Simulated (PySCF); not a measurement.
# C2H5FGeO2: core binding energies at several levels of theory, part 2 of 2

PySCF 2.14.0. Atoms count from 0. Earlier steps stand in the parts before.

### Step 7. Core-electron binding energies: HF, X2C

Job settings and geometry (Å):

```
{"job": {"kind": "xps", "xc": "HF"}, "charge": 0, "multiplicity": 1}
F      1.825872    -0.715831     1.982969
Ge     1.517051    -0.246217     0.346289
O      0.503114     1.205253     0.370975
C     -0.716227     0.909767    -0.290136
C     -0.964085    -0.601917    -0.230400
O      0.277298    -1.270191    -0.394865
H      2.857371    -0.201367    -0.369775
H     -1.533692     1.462513     0.199137
H     -0.658697     1.245544    -1.342629
H     -1.650437    -0.923198    -1.028923
H     -1.413609    -0.879036     0.741559
```

With the program's defaults for keys left out, this is: delta-SCF UKS HF, pcX-2 on the ionised atom, pcseg-1 elsewhere, spin-free X2C.

Log:

```text
ground state, core basis on atom 0 (F), 153 functions
  cycle   1  E = -2420.21262337  |g| = 8.50e-01
  cycle   2  E = -2420.32064389  |g| = 5.47e-01
  cycle   3  E = -2420.37033470  |g| = 6.22e-02
  cycle   4  E = -2420.37159706  |g| = 1.55e-02
  cycle   5  E = -2420.37168311  |g| = 4.35e-03
  cycle   6  E = -2420.37169102  |g| = 1.44e-03
  cycle   7  E = -2420.37169215  |g| = 5.71e-04
  cycle   8  E = -2420.37169230  |g| = 1.99e-04
  E(ground) = -2420.37169230 Eh
hole in F 1s of atom 0
  cycle   1  E = -2394.07655683  |g| = 2.56e+00
  cycle   2  E = -2394.75178978  |g| = 1.18e+00
  cycle   3  E = -2394.97750282  |g| = 7.90e-02
  cycle   4  E = -2394.97915334  |g| = 2.37e-02
  cycle   5  E = -2394.97939652  |g| = 1.27e-02
  cycle   6  E = -2394.97949341  |g| = 3.47e-03
  cycle   7  E = -2394.97950362  |g| = 8.49e-04
  cycle   8  E = -2394.97950452  |g| = 4.64e-04
  E(ion) = -2394.97950452 Eh   <S^2> = 0.7613   hole on atom = 1.000   binding energy = 690.957 eV
ground state, core basis on atom 2 (O), 153 functions
  cycle   1  E = -2420.35340817  |g| = 7.34e-02
  cycle   2  E = -2420.35389388  |g| = 4.46e-02
  cycle   3  E = -2420.35419850  |g| = 4.55e-03
  cycle   4  E = -2420.35420249  |g| = 7.78e-04
  cycle   5  E = -2420.35420265  |g| = 3.74e-04
  E(ground) = -2420.35420265 Eh
hole in O 1s of atom 2
  cycle   1  E = -2399.76973533  |g| = 2.21e+00
  cycle   2  E = -2400.27247355  |g| = 1.22e+00
  cycle   3  E = -2400.59390419  |g| = 1.13e-01
  cycle   4  E = -2400.59761675  |g| = 2.98e-02
  cycle   5  E = -2400.59806398  |g| = 1.57e-02
  cycle   6  E = -2400.59828711  |g| = 6.49e-03
  cycle   7  E = -2400.59833639  |g| = 2.34e-03
  cycle   8  E = -2400.59834276  |g| = 7.82e-04
  cycle   9  E = -2400.59834345  |g| = 3.64e-04
  E(ion) = -2400.59834345 Eh   <S^2> = 0.7707   hole on atom = 1.000   binding energy = 537.584 eV
ground state, core basis on atom 3 (C), 153 functions
  cycle   1  E = -2420.32126846  |g| = 5.54e-02
  cycle   2  E = -2420.32158325  |g| = 3.56e-02
  cycle   3  E = -2420.32180700  |g| = 4.01e-03
  cycle   4  E = -2420.32181132  |g| = 8.82e-04
  cycle   5  E = -2420.32181158  |g| = 4.16e-04
  E(ground) = -2420.32181158 Eh
hole in C 1s of atom 3
  cycle   1  E = -2409.01942815  |g| = 1.49e+00
  cycle   2  E = -2409.35251526  |g| = 8.10e-01
  cycle   3  E = -2409.56054809  |g| = 1.35e-01
  cycle   4  E = -2409.56745459  |g| = 4.28e-02
  cycle   5  E = -2409.56843547  |g| = 1.91e-02
  cycle   6  E = -2409.56902963  |g| = 1.18e-02
  cycle   7  E = -2409.56943113  |g| = 4.98e-03
  cycle   8  E = -2409.56949201  |g| = 2.33e-03
  cycle   9  E = -2409.56950119  |g| = 1.03e-03
  cycle  10  E = -2409.56950328  |g| = 5.39e-04
  cycle  11  E = -2409.56950392  |g| = 2.31e-04
  E(ion) = -2409.56950392 Eh   <S^2> = 0.7975   hole on atom = 1.000   binding energy = 292.585 eV
```

Wall time 19 s (1 thread of Arm Neoverse V2, shared host); peak memory 0.55 GiB.

The holes in one table. −ε is the ground-state orbital energy:

| hole | stands for | environment | ΔSCF (eV) | −ε (eV) | ⟨S²⟩ |
| --- | --- | --- | --- | --- | --- |
| F1s on F0 | F0 | fluorine bonded to Ge | 690.96 | 715.5 | 0.761 |
| O1s on O2 | O2, O5 | oxygen bonded to C, Ge, in a 5-membered ring | 537.58 | 560.1 | 0.771 |
| C1s on C3 | C3, C4 | sp3 CH2 bonded to O | 292.59 | 307.5 | 0.797 |

Each hole run stands for the others of its class of like atoms.

### Step 8. Core holes by ΔSCF: SCAN, X2C

Same as in step 7 but for these lines:

```diff
@@ -1,2 +1,2 @@
-{"job": {"kind": "xps", "xc": "HF"}, "charge": 0, "multiplicity": 1}
+{"job": {"kind": "xps", "basis": "pcX-1"}, "charge": 0, "multiplicity": 1}
 F      1.825872    -0.715831     1.982969
```

Level: delta-SCF UKS SCAN, pcX-1 on the ionised atom, pcseg-1 elsewhere, spin-free X2C.

Log:

```text
ground state, core basis on atom 0 (F), 132 functions
  cycle   1  E = -2423.36191900  |g| = 1.02e+00
  cycle   2  E = -2422.80024656  |g| = 2.03e+00
  cycle   3  E = -2423.54803288  |g| = 9.15e-02
  cycle   4  E = -2423.54926255  |g| = 6.66e-02
  cycle   5  E = -2423.54997188  |g| = 2.49e-02
  cycle   6  E = -2423.55007313  |g| = 8.93e-03
  cycle   7  E = -2423.55008219  |g| = 2.05e-03
  cycle   8  E = -2423.55008286  |g| = 1.08e-03
  cycle   9  E = -2423.55008538  |g| = 2.64e-04
  E(ground) = -2423.69005768 Eh
hole in F 1s of atom 0
  cycle   1  E = -2397.22730067  |g| = 2.58e+00
  cycle   2  E = -2397.03535279  |g| = 2.17e+00
  cycle   3  E = -2397.98232895  |g| = 5.76e-01
  cycle   4  E = -2397.99059220  |g| = 5.60e-01
  cycle   5  E = -2398.11845188  |g| = 5.35e-02
  cycle   6  E = -2398.11934604  |g| = 2.62e-02
  cycle   7  E = -2398.11967158  |g| = 7.12e-03
  cycle   8  E = -2398.11968451  |g| = 5.27e-03
  cycle   9  E = -2398.11969564  |g| = 1.20e-03
  cycle  10  E = -2398.11969412  |g| = 2.35e-04
  E(ion) = -2398.26621432 Eh   <S^2> = 0.7568   hole on atom = 1.000   binding energy = 691.818 eV
ground state, core basis on atom 2 (O), 132 functions
  cycle   1  E = -2423.55508683  |g| = 4.24e-02
  cycle   2  E = -2423.55441506  |g| = 7.34e-02
  cycle   3  E = -2423.55528580  |g| = 8.52e-03
  cycle   4  E = -2423.55529555  |g| = 4.64e-03
  cycle   5  E = -2423.55530041  |g| = 6.98e-04
  cycle   6  E = -2423.55529760  |g| = 1.80e-04
  E(ground) = -2423.69007449 Eh
hole in O 1s of atom 2
  cycle   1  E = -2402.94348705  |g| = 2.23e+00
  cycle   2  E = -2402.21236623  |g| = 2.34e+00
  cycle   3  E = -2403.62788686  |g| = 6.20e-01
  cycle   4  E = -2403.65603286  |g| = 5.36e-01
  cycle   5  E = -2403.76472086  |g| = 9.92e-02
  cycle   6  E = -2403.76744088  |g| = 5.53e-02
  cycle   7  E = -2403.76845465  |g| = 1.53e-02
  cycle   8  E = -2403.76853285  |g| = 5.69e-03
  cycle   9  E = -2403.76854731  |g| = 9.00e-04
  cycle  10  E = -2403.76854747  |g| = 2.94e-04
  E(ion) = -2403.90467807 Eh   <S^2> = 0.7626   hole on atom = 1.000   binding energy = 538.388 eV
ground state, core basis on atom 3 (C), 132 functions
  cycle   1  E = -2423.55092770  |g| = 3.74e-02
  cycle   2  E = -2423.55046583  |g| = 5.75e-02
  cycle   3  E = -2423.55116856  |g| = 1.21e-02
  cycle   4  E = -2423.55119030  |g| = 5.64e-03
  cycle   5  E = -2423.55119170  |g| = 1.06e-03
  cycle   6  E = -2423.55119207  |g| = 4.38e-04
  E(ground) = -2423.68843187 Eh
hole in C 1s of atom 3
  cycle   1  E = -2412.24454403  |g| = 1.50e+00
  cycle   2  E = -2411.05929397  |g| = 2.13e+00
  cycle   3  E = -2412.69952504  |g| = 5.01e-01
  cycle   4  E = -2412.72854381  |g| = 4.34e-01
  cycle   5  E = -2412.79544341  |g| = 8.60e-02
  cycle   6  E = -2412.79775329  |g| = 3.92e-02
  cycle   7  E = -2412.79835482  |g| = 9.41e-03
  cycle   8  E = -2412.79839700  |g| = 4.10e-03
  cycle   9  E = -2412.79840793  |g| = 3.46e-03
  cycle  10  E = -2412.79841514  |g| = 1.51e-03
  cycle  11  E = -2412.79841669  |g| = 4.25e-04
  E(ion) = -2412.93506854 Eh   <S^2> = 0.7729   hole on atom = 1.000   binding energy = 292.614 eV
```

Wall time 16 s (1 thread of Arm Neoverse V2, shared host); peak memory 0.43 GiB.

The holes in one table. −ε is the ground-state orbital energy:

| hole | stands for | environment | ΔSCF (eV) | −ε (eV) | ⟨S²⟩ |
| --- | --- | --- | --- | --- | --- |
| F1s on F0 | F0 | fluorine bonded to Ge | 691.82 | 665.7 | 0.757 |
| O1s on O2 | O2, O5 | oxygen bonded to C, Ge, in a 5-membered ring | 538.39 | 516.8 | 0.763 |
| C1s on C3 | C3, C4 | sp3 CH2 bonded to O | 292.61 | 275.3 | 0.773 |

Each hole run stands for the others of its class of like atoms.

### Step 9. Core holes by ΔSCF: SCAN, X2C

Same as in step 8 but for these lines:

```diff
@@ -1,2 +1,2 @@
-{"job": {"kind": "xps", "basis": "pcX-1"}, "charge": 0, "multiplicity": 1}
+{"job": {"kind": "xps", "basis": "def2-TZVP"}, "charge": 0, "multiplicity": 1}
 F      1.825872    -0.715831     1.982969
```

With the program's defaults for keys left out, this is: delta-SCF UKS SCAN, def2-TZVP on the ionised atom, pcseg-1 elsewhere, spin-free X2C.

Log:

```text
ground state, core basis on atom 0 (F), 139 functions
  cycle   1  E = -2423.41669195  |g| = 1.03e+00
  cycle   2  E = -2422.81995824  |g| = 2.08e+00
  cycle   3  E = -2423.60635173  |g| = 1.11e-01
  cycle   4  E = -2423.60713231  |g| = 1.05e-01
  cycle   5  E = -2423.60895439  |g| = 2.26e-02
  cycle   6  E = -2423.60904369  |g| = 7.51e-03
  cycle   7  E = -2423.60906063  |g| = 1.75e-03
  cycle   8  E = -2423.60905553  |g| = 1.14e-03
  cycle   9  E = -2423.60905539  |g| = 2.92e-04
  E(ground) = -2423.74871929 Eh
hole in F 1s of atom 0
  cycle   1  E = -2397.27661993  |g| = 2.46e+00
  cycle   2  E = -2397.12311631  |g| = 1.92e+00
  cycle   3  E = -2397.99927651  |g| = 6.17e-01
  cycle   4  E = -2398.04876719  |g| = 5.19e-01
  cycle   5  E = -2398.15635633  |g| = 6.21e-02
  cycle   6  E = -2398.15757677  |g| = 2.80e-02
  cycle   7  E = -2398.15791171  |g| = 9.90e-03
  cycle   8  E = -2398.15794059  |g| = 5.70e-03
  cycle   9  E = -2398.15795331  |g| = 1.09e-03
  cycle  10  E = -2398.15795740  |g| = 2.48e-04
  E(ion) = -2398.30437317 Eh   <S^2> = 0.7566   hole on atom = 1.000   binding energy = 692.376 eV
ground state, core basis on atom 2 (O), 139 functions
  cycle   1  E = -2423.59807538  |g| = 1.13e-01
  cycle   2  E = -2423.59120821  |g| = 2.29e-01
  cycle   3  E = -2423.60009602  |g| = 1.52e-02
  cycle   4  E = -2423.60013114  |g| = 7.89e-03
  cycle   5  E = -2423.60013412  |g| = 1.44e-03
  cycle   6  E = -2423.60013359  |g| = 8.35e-04
  cycle   7  E = -2423.60013203  |g| = 1.69e-04
  E(ground) = -2423.73525487 Eh
hole in O 1s of atom 2
  cycle   1  E = -2402.98245500  |g| = 2.14e+00
  cycle   2  E = -2402.29520453  |g| = 2.11e+00
  cycle   3  E = -2403.61553659  |g| = 6.81e-01
  cycle   4  E = -2403.69423029  |g| = 5.02e-01
  cycle   5  E = -2403.78721614  |g| = 1.11e-01
  cycle   6  E = -2403.79097284  |g| = 5.41e-02
  cycle   7  E = -2403.79196467  |g| = 1.29e-02
  cycle   8  E = -2403.79201585  |g| = 5.33e-03
  cycle   9  E = -2403.79203067  |g| = 7.74e-04
  cycle  10  E = -2403.79203006  |g| = 2.93e-04
  E(ion) = -2403.92794007 Eh   <S^2> = 0.7623   hole on atom = 1.000   binding energy = 538.984 eV
ground state, core basis on atom 3 (C), 139 functions
  cycle   1  E = -2423.57204462  |g| = 9.19e-02
  cycle   2  E = -2423.56657728  |g| = 1.92e-01
  cycle   3  E = -2423.57354529  |g| = 1.23e-02
  cycle   4  E = -2423.57356558  |g| = 6.40e-03
  cycle   5  E = -2423.57357442  |g| = 8.37e-04
  cycle   6  E = -2423.57357606  |g| = 6.90e-04
  cycle   7  E = -2423.57357622  |g| = 1.19e-04
  E(ground) = -2423.71132413 Eh
hole in C 1s of atom 3
  cycle   1  E = -2412.26677423  |g| = 1.47e+00
  cycle   2  E = -2411.11525552  |g| = 2.01e+00
  cycle   3  E = -2412.69151461  |g| = 5.33e-01
  cycle   4  E = -2412.74056609  |g| = 4.23e-01
  cycle   5  E = -2412.80470613  |g| = 8.36e-02
  cycle   6  E = -2412.80676809  |g| = 4.50e-02
  cycle   7  E = -2412.80756402  |g| = 9.75e-03
  cycle   8  E = -2412.80761074  |g| = 4.26e-03
  cycle   9  E = -2412.80762253  |g| = 3.98e-03
  cycle  10  E = -2412.80763056  |g| = 1.47e-03
  cycle  11  E = -2412.80763041  |g| = 4.45e-04
  E(ion) = -2412.94433515 Eh   <S^2> = 0.7720   hole on atom = 1.000   binding energy = 292.985 eV
```

It took 18 s on 1 thread of Arm Neoverse V2, shared host; peak memory 0.44 GiB.

The holes in one table. −ε is the ground-state orbital energy:

| hole | stands for | environment | ΔSCF (eV) | −ε (eV) | ⟨S²⟩ |
| --- | --- | --- | --- | --- | --- |
| F1s on F0 | F0 | fluorine bonded to Ge | 692.38 | 666.2 | 0.757 |
| O1s on O2 | O2, O5 | oxygen bonded to C, Ge, in a 5-membered ring | 538.98 | 517.0 | 0.762 |
| C1s on C3 | C3, C4 | sp3 CH2 bonded to O | 292.98 | 275.3 | 0.772 |

Each hole run stands for the others of its class of like atoms.

### Step 10. Core-electron binding energies: SCAN, non-relativistic

Same as in step 9 but for these lines:

```diff
@@ -1,2 +1,2 @@
-{"job": {"kind": "xps", "basis": "def2-TZVP"}, "charge": 0, "multiplicity": 1}
+{"job": {"kind": "xps", "x2c": false}, "charge": 0, "multiplicity": 1}
 F      1.825872    -0.715831     1.982969
```

With the program's defaults for keys left out, this is: delta-SCF UKS SCAN, pcX-2 on the ionised atom, pcseg-1 elsewhere, non-relativistic.

Log:

```text
ground state, core basis on atom 0 (F), 153 functions
  cycle   1  E = -2405.97367906  |g| = 1.06e+00
  cycle   2  E = -2405.36951776  |g| = 2.11e+00
  cycle   3  E = -2406.17089394  |g| = 1.17e-01
  cycle   4  E = -2406.17206918  |g| = 1.02e-01
  cycle   5  E = -2406.17368604  |g| = 2.55e-02
  cycle   6  E = -2406.17379767  |g| = 9.09e-03
  cycle   7  E = -2406.17381217  |g| = 2.38e-03
  cycle   8  E = -2406.17381265  |g| = 1.10e-03
  cycle   9  E = -2406.17381319  |g| = 3.82e-04
  E(ground) = -2406.31207926 Eh
hole in F 1s of atom 0
  cycle   1  E = -2379.86710231  |g| = 2.58e+00
  cycle   2  E = -2379.69245426  |g| = 2.19e+00
  cycle   3  E = -2380.64717955  |g| = 5.57e-01
  cycle   4  E = -2380.64176848  |g| = 5.66e-01
  cycle   5  E = -2380.77161706  |g| = 5.27e-02
  cycle   6  E = -2380.77239020  |g| = 2.96e-02
  cycle   7  E = -2380.77276485  |g| = 1.10e-02
  cycle   8  E = -2380.77280090  |g| = 5.97e-03
  cycle   9  E = -2380.77281386  |g| = 1.15e-03
  cycle  10  E = -2380.77281718  |g| = 2.80e-04
  E(ion) = -2380.91800556 Eh   <S^2> = 0.7573   hole on atom = 1.000   binding energy = 691.008 eV
ground state, core basis on atom 2 (O), 153 functions
  cycle   1  E = -2406.16340168  |g| = 1.21e-01
  cycle   2  E = -2406.15709241  |g| = 2.22e-01
  cycle   3  E = -2406.16530996  |g| = 2.07e-02
  cycle   4  E = -2406.16533538  |g| = 1.60e-02
  cycle   5  E = -2406.16537927  |g| = 2.81e-03
  cycle   6  E = -2406.16538244  |g| = 1.06e-03
  cycle   7  E = -2406.16538350  |g| = 1.67e-04
  E(ground) = -2406.29831508 Eh
hole in O 1s of atom 2
  cycle   1  E = -2385.56381387  |g| = 2.23e+00
  cycle   2  E = -2384.84455321  |g| = 2.36e+00
  cycle   3  E = -2386.27168323  |g| = 5.91e-01
  cycle   4  E = -2386.28585839  |g| = 5.35e-01
  cycle   5  E = -2386.39436298  |g| = 9.63e-02
  cycle   6  E = -2386.39688291  |g| = 5.39e-02
  cycle   7  E = -2386.39785447  |g| = 1.56e-02
  cycle   8  E = -2386.39793429  |g| = 5.45e-03
  cycle   9  E = -2386.39794432  |g| = 9.60e-04
  cycle  10  E = -2386.39794562  |g| = 3.18e-04
  E(ion) = -2386.53162060 Eh   <S^2> = 0.7633   hole on atom = 1.000   binding energy = 537.879 eV
ground state, core basis on atom 3 (C), 153 functions
  cycle   1  E = -2406.13508508  |g| = 9.78e-02
  cycle   2  E = -2406.12987070  |g| = 1.88e-01
  cycle   3  E = -2406.13652378  |g| = 1.62e-02
  cycle   4  E = -2406.13654474  |g| = 1.38e-02
  cycle   5  E = -2406.13658053  |g| = 1.61e-03
  cycle   6  E = -2406.13658228  |g| = 7.67e-04
  cycle   7  E = -2406.13658292  |g| = 1.11e-04
  E(ground) = -2406.27209635 Eh
hole in C 1s of atom 3
  cycle   1  E = -2394.83131361  |g| = 1.50e+00
  cycle   2  E = -2393.58757035  |g| = 2.19e+00
  cycle   3  E = -2395.29021007  |g| = 4.98e-01
  cycle   4  E = -2395.31466455  |g| = 4.43e-01
  cycle   5  E = -2395.38483097  |g| = 8.74e-02
  cycle   6  E = -2395.38712455  |g| = 4.02e-02
  cycle   7  E = -2395.38772768  |g| = 1.22e-02
  cycle   8  E = -2395.38779730  |g| = 4.77e-03
  cycle   9  E = -2395.38780832  |g| = 3.73e-03
  cycle  10  E = -2395.38781594  |g| = 1.85e-03
  cycle  11  E = -2395.38781807  |g| = 4.63e-04
  E(ion) = -2395.52266287 Eh   <S^2> = 0.7737   hole on atom = 1.000   binding energy = 292.507 eV
```

Wall time 19 s (1 thread of Arm Neoverse V2, shared host); peak memory 0.53 GiB.

The holes in one table. −ε is the ground-state orbital energy:

| hole | stands for | environment | ΔSCF (eV) | −ε (eV) | ⟨S²⟩ |
| --- | --- | --- | --- | --- | --- |
| F1s on F0 | F0 | fluorine bonded to Ge | 691.01 | 665.5 | 0.757 |
| O1s on O2 | O2, O5 | oxygen bonded to C, Ge, in a 5-membered ring | 537.88 | 516.7 | 0.763 |
| C1s on C3 | C3, C4 | sp3 CH2 bonded to O | 292.51 | 275.3 | 0.774 |

Each hole run stands for the others of its class of like atoms.

### Step 11. Outcome

This closing draws on all 2 parts.

```
                                          quantity                 value
                                       point group                    C1
              rotational constants (main isotopes)  4.68, 2.19, 1.90 GHz
                  F1s binding energies, SCAN/pcX-2          F0 691.60 eV
                  O1s binding energies, SCAN/pcX-2          O2 538.25 eV
                  C1s binding energies, SCAN/pcX-2          C3 292.60 eV
                 F1s binding energies, B3LYP/pcX-2          F0 691.34 eV
                 O1s binding energies, B3LYP/pcX-2          O2 538.03 eV
                 C1s binding energies, B3LYP/pcX-2          C3 292.65 eV
                  F1s binding energies, PBE0/pcX-2          F0 690.73 eV
                  O1s binding energies, PBE0/pcX-2          O2 537.58 eV
                  C1s binding energies, PBE0/pcX-2          C3 292.09 eV
                   F1s binding energies, PBE/pcX-2          F0 690.43 eV
                   O1s binding energies, PBE/pcX-2          O2 537.27 eV
                   C1s binding energies, PBE/pcX-2          C3 291.63 eV
                    F1s binding energies, HF/pcX-2          F0 690.96 eV
                    O1s binding energies, HF/pcX-2          O2 537.58 eV
                    C1s binding energies, HF/pcX-2          C3 292.59 eV
                  F1s binding energies, SCAN/pcX-1          F0 691.82 eV
                  O1s binding energies, SCAN/pcX-1          O2 538.39 eV
                  C1s binding energies, SCAN/pcX-1          C3 292.61 eV
              F1s binding energies, SCAN/def2-TZVP          F0 692.38 eV
              O1s binding energies, SCAN/def2-TZVP          O2 538.98 eV
              C1s binding energies, SCAN/def2-TZVP          C3 292.98 eV
F1s binding energies, SCAN/pcX-2, non-relativistic          F0 691.01 eV
O1s binding energies, SCAN/pcX-2, non-relativistic          O2 537.88 eV
C1s binding energies, SCAN/pcX-2, non-relativistic          C3 292.51 eV
```

**Reading.** Single values in the summary come from the first run of each kind that ended normally (SCAN/pcX-2), which need not be the best level. The optimisation took 8 steps and gained 0.130 eV; among the close pairs (by a distance rule), O2–C3 changed most, from 1.368 to 1.418 Å. No frequency check was run at this level, so the end point may be a saddle.
